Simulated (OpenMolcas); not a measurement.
**A workflow on InCl2O (SMILES [O][In]([Cl])[Cl])**

Wanted: a single-point energy (ROHF/ANO-RCC-MB), then a single-point energy (CASSCF(3,3)/ANO-RCC-VDZP), then the energy along one coordinate (CASPT2(3,3)/ANO-RCC-VDZP), then the energy along one coordinate (SC-NEVPT2(3,3)/ANO-RCC-VDZP), then an energy scan (MC-PDFT[tPBE](3,3)/ANO-RCC-VDZP) of InCl2O. 

The calculation is run with OpenMolcas 26.06.

**1. Starting point**

InCl2O: 4 atoms, total charge 0, spin state doublet. As SMILES, `[O][In]([Cl])[Cl]`. The shape is that of a PBE0-D4/def2-TZVP optimisation.

Bond lengths: O1–In2 1.989 Å, In2–Cl3 2.293 Å, In2–Cl4 2.293 Å. Angles: O1–In2–Cl3 119.2°, O1–In2–Cl4 119.2°, Cl3–In2–Cl4 121.6°.

**2. The energy at ROHF/ANO-RCC-MB (DKH2) (run 1)**

Contents of input.xyz:

```xyz
4

O      0.606300     1.014000     1.667600
In     0.031700     0.016000     0.045400
Cl     0.741600    -2.145000    -0.248200
Cl    -1.324100     1.054700    -1.485200
```

Contents of step1.inp:

```
* Cl2InO Hartree-Fock

&gateway
 coord = input.xyz
 basis = ANO-RCC-MB
 group = NoSym

&seward

&scf
 uhf
 spin = 2
 prorbitals = 0

&rasscf
 fileorb = $Project.UnaOrb
 spin = 2
 nactel = 1 0 0
 inactive = 45
 ras2 = 1
 outorbitals = Canonical
 orblisting = Nothing
```

Launch:

```
$ export MOLCAS_MEM=1860
$ pymolcas step1.inp > step1.log
```

Log, shortened:

```text
--- Start Module: gateway ---
[...]
--- Stop Module: gateway /rc=_RC_ALL_IS_WELL_ ---
[...]
      Basis functions           50
[...]
--- Start Module: scf ---
[...]
       Convergence after  15 Iterations
[...]
::    Total SCF energy                              -6873.8013130031
[...]
      Total spin, S                                     0.5138709008
[...]
--- Stop Module: scf /rc=_RC_ALL_IS_WELL_ ---
--- Start Module: rasscf ---
[...]
      Number of active orbitals                  1
[...]
      Spin quantum number                      0.5
[...]
      Active orbitals                            1
[...]
      Number of CSFs                             1
[...]
      Number of root(s) required                 1
[...]
      Convergence after  8 iterations
[...]
      printout of CI-coefficients larger than  0.05 for root  1
      energy=   -6873.799716
      conf/sym  1     Coeff  Weight
             1  u   1.00000 1.00000
      Natural orbitals and occupation numbers for root  1
      sym 1:   1.000000
      ************************************************************************************************************************
      *                                                    Final results                                                     *
[...]
::    RASSCF root number  1 Total energy:  -6873.79971612
[...]
      Total electronic charge=   91.000000
      Total            charge=   -0.000000
[...]
      Dipole Moment (debye):
      Origin of the operator (angstrom)=   -0.0350   -0.0999   -0.1430
                   X=  1.8866E-01               Y=  3.2882E-01               Z=  5.3426E-01           Total=  6.5509E-01
      Quadrupole Moment (debye*angstrom):
[...]
--- Stop Module: rasscf /rc=_RC_ALL_IS_WELL_ ---
[...]
```

It took 7.8 s on 1 thread of Intel Xeon 6975P-C (Granite Rapids), shared host; peak memory 0.41 GiB.

**3. A single-point energy at CASSCF(3,3)/ANO-RCC-VDZP (DKH2, RICD fitting) (run 2)**

input.xyz is that of step 2.

Contents of step2.input:

```
>>> EXPORT MOLCAS_PRINT=2
&gateway
coord=input.xyz
basis=ANO-RCC-MB
group=NoSym
&seward
&rasscf
fileorb=$CurrDir/step1.RasOrb
alter=2
1 30 45
1 47 50
spin=2
nactel=3 0 0
inactive=44
ras2=3
orblisting=Nothing
>>> COPY $Project.RunFile RUNFIL1
>>> COPY $Project.RasOrb INPORB
&gateway
coord=input.xyz
basis=ANO-RCC-VDZP
group=NoSym
ricd
&seward
>>> COPY $Project.RunFile RUNFIL2
&expbas
&rasscf
fileorb=$Project.ExpOrb
spin=2
nactel=3 0 0
inactive=44
ras2=3
orblisting=Nothing
orbappear=Compact
```

Launch:

```
$ export MOLCAS_MEM=1860
$ pymolcas step2.input > step2.log
```

Log, shortened:

```text
--- Start Module: gateway ---
[...]
      Basis functions           50
[...]
      Number of active orbitals                  3
[...]
      Spin quantum number                      0.5
[...]
      Active orbitals                            3
[...]
      Number of CSFs                             8
[...]
      Number of root(s) required                 1
[...]
      Convergence after 20 iterations
[...]
      printout of CI-coefficients larger than  0.05 for root  1
      energy=   -6873.818732
      conf/sym  111     Coeff  Weight
             1  2u0  -0.98461 0.96946
             4  udu   0.07291 0.00532
             8  0u2  -0.15315 0.02345
      Natural orbitals and occupation numbers for root  1
      sym 1:   1.946003   1.000000   0.053997
      ************************************************************************************************************************
      *                                                    Final results                                                     *
[...]
::    RASSCF root number  1 Total energy:  -6873.81873233
[...]
      Basis functions           93
[...]
--- Start Module: expbas ---
[...]
      Convergence after 19 iterations
[...]
::    RASSCF root number  1 Total energy:  -6873.95368747
[...]
```

Run time: 24 s. Hardware: 1 thread of Intel Xeon 6975P-C (Granite Rapids), shared host; peak memory 0.41 GiB.

**4. The energy along one coordinate at CASPT2(3,3)/ANO-RCC-VDZP (DKH2, RICD fitting, ipea shift 0.25 Eh, pt2 variant SS) (run 3)**

Contents of step3.input:

```
* Cl2InO CASPT2
>>> COPY $CurrDir/step2.RasOrb $Project.RasOrb
>>> ForEach K in (1, 2, 3, 4, 5, 6, 7, 8, 9)
&GATEWAY
COORD = $CurrDir/point$K.xyz
BASIS = ANO-RCC-VDZP
GROUP = NoSym
RICD
&SEWARD
&RASSCF
FILEORB = $Project.RasOrb
SPIN = 2
NACTEL = 3 0 0
INACTIVE = 44
RAS2 = 3
ORBLISTING = Nothing
ORBAPPEAR = Compact
&CASPT2
IMAGINARY = 0.2
FROZEN = 29
>>> EndDo
```

Launch:

```
$ export MOLCAS_MEM=1860
$ pymolcas step3.input > step3.log
```

Log:

```text
--- Start Module: gateway ---

                                              &GATEWAY

                       available to each process: 1.9 GB of memory, 1 thread

++    Symmetry information:
      ---------------------

                    Character Table for C1

                             E
                    a        1  x, y, xy, Rz, z, xz, Ry, yz, Rx, I
--

++    Basis set information:
      ----------------------

      Basis set label: O.ANO-RCC...3S2P1D.

      Electronic valence basis set:
      ------------------
      Associated Effective Charge   8.000000 au
      Associated Actual Charge      8.000000 au
      Nuclear Model: Point charge

      Shell  nPrim  nBasis  Cartesian Spherical Contaminant
         s      14       3        X
         p       9       2        X
         d       4       1                 X

      Basis set label: IN.ANO-RCC...6S5P3D1F.

      Electronic valence basis set:
      ------------------
      Associated Effective Charge  49.000000 au
      Associated Actual Charge     49.000000 au
      Nuclear Model: Point charge

      Shell  nPrim  nBasis  Cartesian Spherical Contaminant
         s      22       6        X
         p      19       5        X
         d      13       3                 X
         f       5       1                 X

      Basis set label: CL.ANO-RCC...4S3P1D.

      Electronic valence basis set:
      ------------------
      Associated Effective Charge  17.000000 au
      Associated Actual Charge     17.000000 au
      Nuclear Model: Point charge

      Shell  nPrim  nBasis  Cartesian Spherical Contaminant
         s      17       4        X
         p      12       3        X
         d       5       1                 X
--

++    Molecular structure info:
      -------------------------

                    ************************************************
                    **** Cartesian Coordinates / bohr, angstrom ****
                    ************************************************

     Center  Label                x              y              z                     x              y              z
        1      O1               1.036908       1.727153       2.844051              0.548708       0.913970       1.505007
        2      IN2              0.059904       0.030236       0.085794              0.031700       0.016000       0.045400
        3      CL3              1.401421      -4.053463      -0.469030              0.741600      -2.145000      -0.248200
        4      CL4             -2.502186       1.993094      -2.806621             -1.324100       1.054700      -1.485200

                    ***************************************
                    *    InterNuclear Distances / bohr    *
                    ***************************************

               1 O1            2 IN2           3 CL3           4 CL4
    1 O1       0.000000
    2 IN2      3.382610        0.000000
    3 CL3      6.672697        4.334061        0.000000
    4 CL4      6.672781        4.333957        7.567254        0.000000

                    *******************************************
                    *    InterNuclear Distances / angstrom    *
                    *******************************************

               1 O1            2 IN2           3 CL3           4 CL4
    1 O1       0.000000
    2 IN2      1.790000        0.000000
    3 CL3      3.531039        2.293486        0.000000
    4 CL4      3.531084        2.293431        4.004418        0.000000
--

            Nuclear Potential Energy            579.24217080 au

--- Stop Module: gateway /rc=_RC_ALL_IS_WELL_ ---
--- Module gateway spent 8 seconds ---

--- Start Module: seward ---

                                              &SEWARD

                       available to each process: 1.9 GB of memory, 1 thread

               SEWARD will generate:
                  Multipole Moment integrals up to order  2
                  Kinetic Energy integrals
                  Nuclear Attraction integrals (point charge)
                  One-Electron Hamiltonian integrals
                  Velocity integrals
                  Relativistic Douglas-Kroll-Hess integrals:
                    - Parametrization         : EXP
                    - DKH order of Hamiltonian: 2
                    - DKH order of Properties : 0
                         - multipole moment operators
                         - electric potential operators
                         - contact operators
                  Orbital angular momentum around ( -0.0748  -0.2039  -0.2948 )
                  Velocity quadrupole around ( -0.0748  -0.2039  -0.2948 )
                  Atomic mean-field integrals
                  RI decomposed two-electron repulsion integrals stored Cholesky style
                   - acCD auxiliary basis
                   - CD Threshold:   1.00E-04

                   Integrals are discarded if absolute value <: 1.00E-14
                   Integral cutoff threshold is set to       <: 1.00E-16

            Nuclear Potential Energy            579.24217080 au

      Basis set specifications :
      Symmetry species         a
      Basis functions           93

--- Stop Module: seward /rc=_RC_ALL_IS_WELL_ ---
--- Module seward spent 4 seconds ---

--- Start Module: rasscf ---

                                              &RASSCF

                       available to each process: 1.9 GB of memory, 1 thread

      Header of the ONEINT file:
      --------------------------

      OrdInt status: non-squared

[... 88 lines left out ...]
      Convergence after 13 iterations
[... 12 lines left out ...]
      conf/sym  111     Coeff  Weight
[... 14 lines left out ...]
      RASSCF energy for state  1                  -6873.92835790
[... 42 lines left out ...]
      Dipole Moment (debye):
[... 150 lines left out ...]
      Imaginary shift                            0.20
[... 49 lines left out ...]
      Total energy:           -6874.7297574746
[... 259 lines left out ...]
                                         RASSCF iterations: Energy and convergence statistics
[... 22 lines left out ...]
      energy=   -6873.953677
[... 11 lines left out ...]
++    Final optimization conditions:
[... 17 lines left out ...]
      Von Neumann Entropy (Root   1) =  0.63250
[... 137 lines left out ...]
 ###    WARNING: User changed nr of frozen orbitals.                         ###
[... 89 lines left out ...]
      Reference energy:       -6873.9536774494
[... 195 lines left out ...]
      Nuclear repulsion energy =  554.63556812
[... 89 lines left out ...]
      printout of CI-coefficients larger than  0.05 for root  1
[... 10 lines left out ...]
      *                                                    Final results                                                     *
[... 19 lines left out ...]
::    RASSCF root number  1 Total energy:  -6873.94856327
[... 126 lines left out ...]
      Spin density orbitals for root   1 are written to the SPDORB.1 file
[... 99 lines left out ...]
  FINAL CASPT2 RESULT:
[... 30 lines left out ...]
::    CASPT2 Root  1     Total energy:  -6874.74312730
[... 253 lines left out ...]
      Note: transformation to natural orbitals
[... 10 lines left out ...]
      Natural orbitals and occupation numbers for root  1
[... 20 lines left out ...]
      Final state energy(ies):
[... 129 lines left out ...]
      Natural orbitals for root   1 are written to the RASORB.1 file
[... 72 lines left out ...]
 Compute H0 matrices for state    1
[... 34 lines left out ...]
      Reference weight:           0.80352
[... 268 lines left out ...]
      Convergence after 13 iterations
[... 12 lines left out ...]
      conf/sym  111     Coeff  Weight
[... 16 lines left out ...]
      RASSCF energy for state  1                  -6873.90246254
[... 42 lines left out ...]
      Dipole Moment (debye):
[... 151 lines left out ...]
      Imaginary shift                            0.20
[... 49 lines left out ...]
      Total energy:           -6874.6847130734
[... 259 lines left out ...]
                                         RASSCF iterations: Energy and convergence statistics
[... 22 lines left out ...]
      energy=   -6873.890988
[... 13 lines left out ...]
++    Final optimization conditions:
[... 17 lines left out ...]
      Von Neumann Entropy (Root   1) =  1.42270
[... 138 lines left out ...]
 ###    WARNING: User changed nr of frozen orbitals.                         ###
[... 86 lines left out ...]
      Reference energy:       -6873.8909884267
[... 195 lines left out ...]
      Nuclear repulsion energy =  501.00732854
[... 89 lines left out ...]
      printout of CI-coefficients larger than  0.05 for root  1
[... 11 lines left out ...]
      *                                                    Final results                                                     *
[... 19 lines left out ...]
::    RASSCF root number  1 Total energy:  -6873.88781833
[... 127 lines left out ...]
      Spin density orbitals for root   1 are written to the SPDORB.1 file
[... 96 lines left out ...]
  FINAL CASPT2 RESULT:
[... 30 lines left out ...]
::    CASPT2 Root  1     Total energy:  -6874.66040287
[... 253 lines left out ...]
      Note: transformation to natural orbitals
[... 10 lines left out ...]
      Natural orbitals and occupation numbers for root  1
[... 20 lines left out ...]
      Final state energy(ies):
[... 129 lines left out ...]
      Natural orbitals for root   1 are written to the RASORB.1 file
[... 72 lines left out ...]
 Compute H0 matrices for state    1
[... 32 lines left out ...]
      Reference weight:           0.80866
[... 270 lines left out ...]
      Convergence after  7 iterations
[... 12 lines left out ...]
      conf/sym  111     Coeff  Weight
[... 16 lines left out ...]
      RASSCF energy for state  1                  -6873.88710348
[... 42 lines left out ...]
      Dipole Moment (debye):
[... 79 lines left out ...]
      NBO located      1.000 non-bonded electrons on atom CL3
      NBO located      1.000 non-bonded electrons on atom CL3
      NBO located      1.000 non-bonded electrons on atom CL3
      NBO located      1.000 non-bonded electrons on atom CL3
      NBO located      1.000 non-bonded electrons on atom CL3
      NBO located      1.009 non-bonded electrons on atom CL4
      NBO located      1.000 non-bonded electrons on atom CL4
      NBO located      1.000 non-bonded electrons on atom CL4
      NBO located      1.000 non-bonded electrons on atom CL4
      NBO located      1.000 non-bonded electrons on atom CL4
      NBO located      1.000 non-bonded electrons on atom CL4
      The remaining    7.708 electrons are to be considered as diffuse
--

--

      Average orbitals are written to the RASORB file
      Natural orbitals for root   1 are written to the RASORB.1 file
      Spin density orbitals for root   1 are written to the SPDORB.1 file

--- Stop Module: rasscf /rc=_RC_ALL_IS_WELL_ ---
--- Module rasscf spent 2 seconds ---

--- Start Module: caspt2 ---

                                              &CASPT2

                       available to each process: 1.9 GB of memory, 1 thread

 ###############################################################################
 ###    WARNING: User changed nr of frozen orbitals.                         ###
 ###############################################################################

++    Wave function specifications:
      -----------------------------

      Number of closed shell electrons          30
      Number of electrons in active shells       3
      Max number of holes in RAS1 space          0
      Max number of electrons in RAS3 space      0
      Number of inactive orbitals               15
      Number of active orbitals                  3
      Number of secondary orbitals              46
      Spin quantum number                      0.5
      State symmetry                             1
      Number of CSFs                             8
      Number of CASSCF root(s) available         1
      CASPT2 state passed to geometry opt.       1
      A file JOBMIX will be created
      This is a CASSCF or RASSCF reference function
--

++    Orbital specifications:
      -----------------------

      Symmetry species                           1
                                                 a
      Frozen orbitals                           29
      Inactive orbitals                         15
      Active orbitals                            3
      Secondary orbitals                        46
      Deleted orbitals                           0
      Number of basis functions                 93
--

++    CASPT2 specifications:
      ----------------------

      Type of calculation                        SS-CASPT2
      Fock operator                              state-specific
      IPEA shift                                 0.25
      Real shift                                 0.00
      Imaginary shift                            0.20
      The input orbitals will be transformed to quasi-canonical
--

--------------------------------------------------------------------------------
 Estimated memory requirements:
  POLY3 :                   250248
  RHS:                      525824
  SIGMA :                   509440
  PRPCTL:                        0
 Available workspace:    232486968

++ CASPT2 computation for group   1

********************************************************************************
 Multi-State initialization phase begins for group   1
--------------------------------------------------------------------------------
********************************************************************************
 Compute H0 matrices for state    1
--------------------------------------------------------------------------------
--------------------------------------------------------------------------------
 H0 matrices have been computed.

********************************************************************************
  CASPT2 EQUATION SOLUTION
--------------------------------------------------------------------------------

  Total nr of CASPT2 parameters:
   Before reduction:      389358
   After  reduction:      383277

 Variance of |WF0>:       3.1242885893

 The contributions to the second order correlation energy in atomic units.
-----------------------------------------------------------------------------------------------------------------------------
  IT.      VJTU        VJTI        ATVX        AIVX        VJAI        BVAT        BJAT        BJAI        TOTAL       RNORM
-----------------------------------------------------------------------------------------------------------------------------
   1    -0.000000   -0.000001   -0.000001   -0.023891   -0.025012   -0.006927   -0.074393   -0.636601   -0.766826    0.001886
   2    -0.000000   -0.000001   -0.000001   -0.023926   -0.025020   -0.006959   -0.074533   -0.636609   -0.767049    0.000101
   3    -0.000000   -0.000001   -0.000001   -0.023927   -0.025020   -0.006959   -0.074534   -0.636609   -0.767051    0.000012
   4    -0.000000   -0.000001   -0.000001   -0.023927   -0.025020   -0.006959   -0.074534   -0.636609   -0.767051    0.000002
-----------------------------------------------------------------------------------------------------------------------------

  FINAL CASPT2 RESULT:

      Reference energy:       -6873.8871034818
      E2 (Non-variational):      -0.7670505103
      Shift correction:          -0.0036767803
      E2 (Variational):          -0.7707272906
      Total energy:           -6874.6578307724
      Residual norm:              0.0000001811
      Reference weight:           0.80873

      Contributions to the CASPT2 correlation energy
      Active & Virtual Only:         -0.0069597910
      One Inactive Excited:          -0.0984604422
      Two Inactive Excited:          -0.6616302771

++ Denominators, etc.
--------------------------------------------------------------------------------------------------------------
 Report on small energy denominators, large coefficients, and large energy contributions.
CASE  SYMM ACTIVE-MIX  NON-ACTIVE INDICES          DENOMINATOR     RHS VALUE       COEFFICIENT     CONTRIBUTION
VJTU     1  Mu1.0001  In1.040                       0.25384775     -0.00000002      0.00000046     -0.00000000
VJTU     1  Mu1.0002  In1.040                       0.29929927      0.00000000     -0.00000001     -0.00000000
VJTU     1  Mu1.0003  In1.040                       0.29984427      0.00000006      0.00000018      0.00000000
[... 42 lines of this table left out ...]
BJAIM    1  Se1.067 In1.043 Se1.067 In1.044         2.33024420     -0.06283709      0.02676869     -0.00168207
--

   (Skipping property calculation,
    use PROP keyword to activate)
--

  Total CASPT2 energies:
::    CASPT2 Root  1     Total energy:  -6874.65783077

  A NEW JOBIPH FILE NAMED 'JOBMIX' IS PREPARED.
********************************************************************************
--- Stop Module: caspt2 /rc=_RC_ALL_IS_WELL_ ---
--- Module caspt2 spent 1 second ---

>>> END FOREACH

.##################.
.# Happy landing! #.
.##################.

    Timing: Wall=157.66 User=144.35 System=12.68
```

Wall time 2.6 min (1 thread of Intel Xeon 6975P-C (Granite Rapids), shared host); peak memory 0.37 GiB.

The scan, from its lowest point:

| In2–O1 (Å) | energy (kJ/mol) |
| --- | --- |
| 1.790 | 56.3 |
| 1.989 | 0.0 |
| 2.188 | 21.2 |
| 2.487 | 92.6 |
| 2.885 | 174.6 |
| 3.382 | 222.3 |
| 3.979 | 238.4 |
| 4.775 | 243.5 |
| 5.968 | 245.2 |

[end of part 1 of 3]
